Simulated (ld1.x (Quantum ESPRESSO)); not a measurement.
# A TM potential for Os, from input to tests, part 2 of 2

Do these settings give a usable potential? It is generated, then checked for transferability, scattering, ghosts and hardness.

ld1.x (Quantum ESPRESSO) 7.5; PBE, scalar-relativistic. The steps go on from the part before.

### 3 Testing the new file in other configurations

Os.test.in reads:

```
 &input
   title='Os', zed=76., rel=1, dft='PBE', iswitch=2,
   config='[Xe] 4f14 5d6 6s1 6p0'
 /
 &test
   file_pseudo='Os.UPF', nconf=8,
   configts(1)='5d6 6s1 6p0',
   configts(2)='5d6 6s2 6p0',
   configts(3)='5d6 6s0 6p0',
   configts(4)='5d5 6s0 6p0',
   configts(5)='5d5 6s2 6p1',
   configts(6)='5d7 6s1 6p0',
   configts(7)='5d6 6s0 6p1',
   configts(8)='5d5 6s2 6p0'
 /
```

On the command line:

```bash
$ ld1.x < Os.test.in > Os.test.out
```

Os.test.out, the pseudopotential blocks, each with the warnings that came before it:

```text
     ---------------------- Testing the pseudopotential ----------------------

     Os
     scalar relativistic calculation

     atomic number is 76.00   valence charge is  8.00
     dft =PBE   lsd =0 sic =0 latt =0  beta=0.20 tr2=1.0E-14
     mesh =1275 r(mesh) =  98.91557 xmin = -7.00 dx = 0.01250

     n l     nl             e AE (Ry)        e PS (Ry)    De AE-PS (Ry)
     3 2     5D   1( 6.00)       -1.03916       -1.03916        0.00000
     1 0     6S   1( 1.00)       -0.96585       -0.96585        0.00000
     2 1     6P   1( 0.00)       -0.52175       -0.52175       -0.00000

     eps = 1.8E-16  iter =  9

     Etot =  -34507.012330 Ry,  -17253.506165 Ha, -469491.820349 eV
     Etotps =   -89.271813 Ry,     -44.635906 Ha,   -1214.604891 eV

     Ekin =      24.728265 Ry,      12.364132 Ha,     336.445180 eV
     Encl =     -70.270721 Ry,     -35.135360 Ha,    -956.081865 eV
     Ehrt =      23.436758 Ry,      11.718379 Ha,     318.873338 eV
     Ecxc =     -67.840482 Ry,     -33.920241 Ha,    -923.016777 eV
     (Ecc =     -59.428712 Ry,     -29.714356 Ha,    -808.568820 eV)
     Epseu=       0.674367 Ry,       0.337184 Ha,       9.175232 eV

     ---------------------- End of pseudopotential test ----------------------

     ---------------------- Testing the pseudopotential ----------------------

     Os
     scalar relativistic calculation

     atomic number is 76.00   valence charge is  8.00
     dft =PBE   lsd =0 sic =0 latt =0  beta=0.20 tr2=1.0E-14
     mesh =1275 r(mesh) =  98.91557 xmin = -7.00 dx = 0.01250

     n l     nl             e AE (Ry)        e PS (Ry)    De AE-PS (Ry)
     3 2     5D   1( 6.00)       -0.45972       -0.46103        0.00131
     1 0     6S   1( 2.00)       -0.45176       -0.45086       -0.00090
     2 1     6P   1( 0.00)       -0.09329       -0.09236       -0.00093

     eps = 5.8E-16  iter = 11

     Etot =  -34507.716204 Ry,  -17253.858102 Ha, -469501.397053 eV
     Etotps =   -89.975437 Ry,     -44.987718 Ha,   -1224.178181 eV
     dEtot_ae =      -0.703875 Ry
     dEtot_ps =      -0.703624 Ry,   Delta E=      -0.000251 Ry

     Ekin =      24.137283 Ry,      12.068642 Ha,     328.404467 eV
     Encl =     -74.843573 Ry,     -37.421787 Ha,   -1018.298688 eV
     Ehrt =      27.818608 Ry,      13.909304 Ha,     378.491445 eV
     Ecxc =     -68.222606 Ry,     -34.111303 Ha,    -928.215846 eV
     (Ecc =     -59.428712 Ry,     -29.714356 Ha,    -808.568820 eV)
     Epseu=       1.134851 Ry,       0.567426 Ha,      15.440441 eV

     ---------------------- End of pseudopotential test ----------------------

     Warning: n=2, l=1 expected 0 nodes, found 1
     ---------------------- Testing the pseudopotential ----------------------

     Os
     scalar relativistic calculation

     atomic number is 76.00   valence charge is  8.00
     dft =PBE   lsd =0 sic =0 latt =0  beta=0.20 tr2=1.0E-14
     mesh =1275 r(mesh) =  98.91557 xmin = -7.00 dx = 0.01250

     n l     nl             e AE (Ry)        e PS (Ry)    De AE-PS (Ry)
     3 2     5D   1( 6.00)       -1.68483       -1.68425       -0.00058
     1 0     6S   1( 0.00)       -1.52855       -1.53047        0.00192
     2 1     6P   1( 0.00)       -1.01023       -1.01023        0.00000

     eps = 3.6E-15  iter = 15

     Etot =  -34505.769134 Ry,  -17252.884567 Ha, -469474.905810 eV
     Etotps =   -88.027345 Ry,     -44.013673 Ha,   -1197.673045 eV
     dEtot_ae =       1.243196 Ry
     dEtot_ps =       1.244468 Ry,   Delta E=      -0.001272 Ry

     Ekin =      25.324689 Ry,      12.662345 Ha,     344.559947 eV
     Encl =     -65.071834 Ry,     -32.535917 Ha,    -885.347399 eV
     Ehrt =      19.141845 Ry,       9.570923 Ha,     260.438075 eV
     Ecxc =     -67.422046 Ry,     -33.711023 Ha,    -917.323669 eV
     (Ecc =     -59.428712 Ry,     -29.714356 Ha,    -808.568820 eV)

     ---------------------- End of pseudopotential test ----------------------

     ---------------------- Testing the pseudopotential ----------------------

     Os
     scalar relativistic calculation

     atomic number is 76.00   valence charge is  8.00
     dft =PBE   lsd =0 sic =0 latt =0  beta=0.20 tr2=1.0E-14
     mesh =1275 r(mesh) =  98.91557 xmin = -7.00 dx = 0.01250

     n l     nl             e AE (Ry)        e PS (Ry)    De AE-PS (Ry)
     3 2     5D   1( 5.00)       -2.57129       -2.58447        0.01317  !
     1 0     6S   1( 0.00)       -2.23706       -2.24065        0.00359
     2 1     6P   1( 0.00)       -1.62213       -1.62213        0.00000

     eps = 7.2E-16  iter =  7

     Etot =  -34503.648948 Ry,  -17251.824474 Ha, -469446.059215 eV
     Etotps =   -85.901460 Ry,     -42.950730 Ha,   -1168.748901 eV
     dEtot_ae =       3.363381 Ry
     dEtot_ps =       3.370353 Ry,   Delta E=      -0.006972 Ry

     Ekin =      23.008044 Ry,      11.504022 Ha,     313.040390 eV
     Encl =     -56.501461 Ry,     -28.250730 Ha,    -768.741533 eV
     Ehrt =      14.032761 Ry,       7.016381 Ha,     190.925442 eV
     Ecxc =     -66.440805 Ry,     -33.220402 Ha,    -903.973200 eV
     (Ecc =     -59.428712 Ry,     -29.714356 Ha,    -808.568820 eV)

     ---------------------- End of pseudopotential test ----------------------

     ---------------------- Testing the pseudopotential ----------------------

     Os
     scalar relativistic calculation

     atomic number is 76.00   valence charge is  8.00
     dft =PBE   lsd =0 sic =0 latt =0  beta=0.20 tr2=1.0E-14
     mesh =1275 r(mesh) =  98.91557 xmin = -7.00 dx = 0.01250

     n l     nl             e AE (Ry)        e PS (Ry)    De AE-PS (Ry)
     3 2     5D   1( 5.00)       -0.70918       -0.72461        0.01542  !
     1 0     6S   1( 2.00)       -0.59522       -0.59504       -0.00018
     2 1     6P   1( 1.00)       -0.17682       -0.17488       -0.00195

     eps = 7.7E-15  iter = 10

     Etot =  -34507.267513 Ry,  -17253.633757 Ha, -469495.292301 eV
     Etotps =   -89.518687 Ry,     -44.759344 Ha,   -1217.963790 eV
     dEtot_ae =      -0.255184 Ry
     dEtot_ps =      -0.246875 Ry,   Delta E=      -0.008309 Ry

     Ekin =      22.292297 Ry,      11.146148 Ha,     303.302146 eV
     Encl =     -71.614889 Ry,     -35.807444 Ha,    -974.370201 eV
     Ehrt =      25.988496 Ry,      12.994248 Ha,     353.591503 eV
     Ecxc =     -67.704111 Ry,     -33.852056 Ha,    -921.161359 eV
     (Ecc =     -59.428712 Ry,     -29.714356 Ha,    -808.568820 eV)
     Epseu=       1.519520 Ry,       0.759760 Ha,      20.674122 eV

     ---------------------- End of pseudopotential test ----------------------

     ---------------------- Testing the pseudopotential ----------------------

     Os
     scalar relativistic calculation

     atomic number is 76.00   valence charge is  8.00
     dft =PBE   lsd =0 sic =0 latt =0  beta=0.20 tr2=1.0E-14
     mesh =1275 r(mesh) =  98.91557 xmin = -7.00 dx = 0.01250

     n l     nl             e AE (Ry)        e PS (Ry)    De AE-PS (Ry)
     3 2     5D   1( 7.00)       -0.34575       -0.34347       -0.00228
     1 0     6S   1( 1.00)       -0.39912       -0.40070        0.00157
     2 1     6P   1( 0.00)       -0.07264       -0.07140       -0.00124

     eps = 4.7E-15  iter =  7

     Etot =  -34507.692899 Ry,  -17253.846450 Ha, -469501.079967 eV
     Etotps =   -89.950642 Ry,     -44.975321 Ha,   -1223.840827 eV
     dEtot_ae =      -0.680569 Ry
     dEtot_ps =      -0.678829 Ry,   Delta E=      -0.001740 Ry

     Ekin =      26.049490 Ry,      13.024745 Ha,     354.421361 eV
     Encl =     -76.658296 Ry,     -38.329148 Ha,   -1042.989256 eV
     Ehrt =      28.666071 Ry,      14.333036 Ha,     390.021765 eV
     Ecxc =     -68.528593 Ry,     -34.264296 Ha,    -932.379005 eV
     (Ecc =     -59.428712 Ry,     -29.714356 Ha,    -808.568820 eV)
     Epseu=       0.520687 Ry,       0.260344 Ha,       7.084308 eV

     ---------------------- End of pseudopotential test ----------------------

     ---------------------- Testing the pseudopotential ----------------------

     Os
     scalar relativistic calculation

     atomic number is 76.00   valence charge is  8.00
     dft =PBE   lsd =0 sic =0 latt =0  beta=0.20 tr2=1.0E-14
     mesh =1275 r(mesh) =  98.91557 xmin = -7.00 dx = 0.01250

     n l     nl             e AE (Ry)        e PS (Ry)    De AE-PS (Ry)
     3 2     5D   1( 6.00)       -1.14365       -1.14669        0.00304
     1 0     6S   1( 0.00)       -1.03971       -1.04081        0.00110
     2 1     6P   1( 1.00)       -0.58007       -0.58016        0.00009

     eps = 8.1E-15  iter = 10

     Etot =  -34506.560705 Ry,  -17253.280353 Ha, -469485.675687 eV
     Etotps =   -88.819674 Ry,     -44.409837 Ha,   -1208.453233 eV
     dEtot_ae =       0.451624 Ry
     dEtot_ps =       0.452138 Ry,   Delta E=      -0.000514 Ry

     Ekin =      25.256414 Ry,      12.628207 Ha,     343.631019 eV
     Encl =     -69.317783 Ry,     -34.658891 Ha,    -943.116478 eV
     Ehrt =      22.678880 Ry,      11.339440 Ha,     308.561876 eV
     Ecxc =     -67.700863 Ry,     -33.850432 Ha,    -921.117172 eV
     (Ecc =     -59.428712 Ry,     -29.714356 Ha,    -808.568820 eV)
     Epseu=       0.263678 Ry,       0.131839 Ha,       3.587523 eV

     ---------------------- End of pseudopotential test ----------------------

     ---------------------- Testing the pseudopotential ----------------------

     Os
     scalar relativistic calculation

     atomic number is 76.00   valence charge is  8.00
     dft =PBE   lsd =0 sic =0 latt =0  beta=0.20 tr2=1.0E-14
     mesh =1275 r(mesh) =  98.91557 xmin = -7.00 dx = 0.01250

     n l     nl             e AE (Ry)        e PS (Ry)    De AE-PS (Ry)
     3 2     5D   1( 5.00)       -1.19014       -1.20058        0.01044  !
     1 0     6S   1( 2.00)       -1.04202       -1.04020       -0.00182
     2 1     6P   1( 0.00)       -0.56681       -0.60341        0.03660  !

     eps = 7.8E-15  iter =  7

     Etot =  -34506.901985 Ry,  -17253.450992 Ha, -469490.319032 eV
     Etotps =   -89.156085 Ry,     -44.578043 Ha,   -1213.030335 eV
     dEtot_ae =       0.110345 Ry
     dEtot_ps =       0.115728 Ry,   Delta E=      -0.005383 Ry

     Ekin =      22.247706 Ry,      11.123853 Ha,     302.695461 eV
     Encl =     -67.868620 Ry,     -33.934310 Ha,    -923.399615 eV
     Ehrt =      22.429482 Ry,      11.214741 Ha,     305.168650 eV
     Ecxc =     -67.420908 Ry,     -33.710454 Ha,    -917.308190 eV
     (Ecc =     -59.428712 Ry,     -29.714356 Ha,    -808.568820 eV)
     Epseu=       1.456255 Ry,       0.728127 Ha,      19.813358 eV

     ---------------------- End of pseudopotential test ----------------------
```

Excitation and ionisation energies from 5d6 6s1 6p0, with the error of the potential. A star marks tests that logged a warning.

```tsv
valence configuration	charge	ΔE all-electron (eV)	error AE − PS (meV)
5d6 6s2 6p0	0	-9.577	-3.4
5d6 6s0 6p0 *	+2	16.915	-17
5d5 6s0 6p0	+3	45.761	-95
5d5 6s2 6p1	0	-3.472	-113
5d7 6s1 6p0	0	-9.260	-24
5d6 6s0 6p1	+1	6.145	-7.0
5d5 6s2 6p0	+1	1.501	-73
```

### 4 Scattering by logarithmic derivatives

Taken from the files of the generation run. The phase is arctan(r·u′/u) with u = r·R, unwrapped, with energies in Ry. A pole is an energy at which the radial function vanishes at the test radius. The pseudo phase is shifted by a multiple of π to meet the all-electron one at the reference energy. Levels narrower than the energy grid can be missing from the poles. The last column is the largest difference on the grid between −1 and +1 Ry.

```tsv
channel	radius (bohr)	reference (Ry)	poles AE	poles PS	window around the reference with phases within 0.05 rad (Ry)	largest difference near zero (rad)
s	2.97	-0.97	0.29	0.27	below 2.0	0.007
p	2.97	-0.52	1.63	-1.08, 1.68	-1.0 to 3.6	0.018
d	2.97	-1.04	-0.80, 3.99	-0.80, 3.94	the whole range	0.006
```

Phases (rad) along the scan:

```csv
E (Ry),p AE,p PS,s AE,s PS
-3.00,1.340,4.471,1.299,1.300
-2.52,1.306,4.436,1.242,1.243
-2.04,1.256,4.383,1.131,1.132
-1.56,1.171,4.288,0.822,0.822
-1.08,0.991,1.366,-0.437,-0.438
-0.60,0.437,0.439,-1.274,-1.274
-0.12,-0.778,-0.765,-1.485,-1.487
0.36,-1.273,-1.261,-1.582,-1.586
0.84,-1.444,-1.434,-1.648,-1.655
1.32,-1.531,-1.524,-1.708,-1.722
1.80,-1.589,-1.585,-1.777,-1.812
2.28,-1.637,-1.636,-1.883,-1.992
2.76,-1.685,-1.690,-2.105,-2.658
3.24,-1.743,-1.760,-2.812,-4.088
3.72,-1.828,-1.887,-3.966,-4.464
4.20,-1.994,-2.257,-4.358,-4.591
4.68,-2.493,-3.683,-4.503,-4.661
```

### 5 Plane-wave convergence, by spherical Bessel functions

This step uses the generator's waves and projectors in a separate script. Basis: spherical Bessel functions vanishing at 20 bohr, q² up to the cutoff; potential fixed at the reference.

All-electron valence levels (Ry): 6s -0.9658, 6p -0.5218, 5d -1.0392. The lowest levels of each channel (Ry) by cutoff; the last column sums, over occupied levels, occupation times the distance from the level at 400 Ry. A positive value at high cutoff is not a bound level.

```csv
cutoff (Ry),s #1,s #2,p #1,p #2,d #1,f #1,Σ f·Δε (mRy)
8,-1.6661,-0.9200,-0.5214,-0.1497,-0.5752,-0.0568,2829.7
12,-3.1787,-0.9538,-0.5218,-0.1528,-0.7766,-0.0569,1587.6
18,-3.9915,-0.9638,-0.8411,-0.5217,-0.9564,-0.0570,498.9
25,-4.1137,-0.9643,-1.0603,-0.5217,-1.0179,-0.0570,129.0
35,-4.1217,-0.9654,-1.0941,-0.5217,-1.0382,-0.0570,6.3
45,-4.1232,-0.9656,-1.0953,-0.5218,-1.0390,-0.0570,1.4
55,-4.1234,-0.9657,-1.0955,-0.5218,-1.0390,-0.0570,0.8
70,-4.1234,-0.9658,-1.0961,-0.5218,-1.0391,-0.0570,0.2
400,-4.1236,-0.9658,-1.0961,-0.5218,-1.0392,-0.0570,0.0
```

The sum stays within 10 mRy from 35 Ry and within 1 mRy from 55 Ry. The sum leaves out empty levels, which can need more. Ghost test: ghost states, bound below the all-electron valence or empty levels of the same l: s at -56.1 eV, p at -14.9 eV.

### 6 What came out

The summary covers parts 1 to 2.

```
                                                quantity                           value
               cutoffs for 10 and 1 mRy, occupied levels                 35 Ry and 55 Ry
                                            bound ghosts  s at -56.10 eV, p at -14.91 eV
                            largest test error (AE − PS)       -113 meV, for 5d5 6s2 6p1
largest phase difference near zero energy, channels read                       0.018 rad
```

A bound ghost (s, p) makes it unfit for use: electrons can fall into a state that the atom doesn't have. The worst unpolarised test, 5d5 6s2 6p1, is off by 113 meV on 3.5 eV; by total energies transferability rates as poor. It counts as soft on the atom at that tolerance, with 35 Ry needed at the looser tolerance. Near zero energy the phases of the channels with partial waves agree within 0.018 rad. The pseudo curves have a pole with no partner nearby in the atom's: p at -1.08 Ry. These are tests on the free atom; a crystal test is still owed.

The calculation behind this needed 1.8 s of wall time on one thread of Arm Neoverse V1. The machine was shared with other jobs.
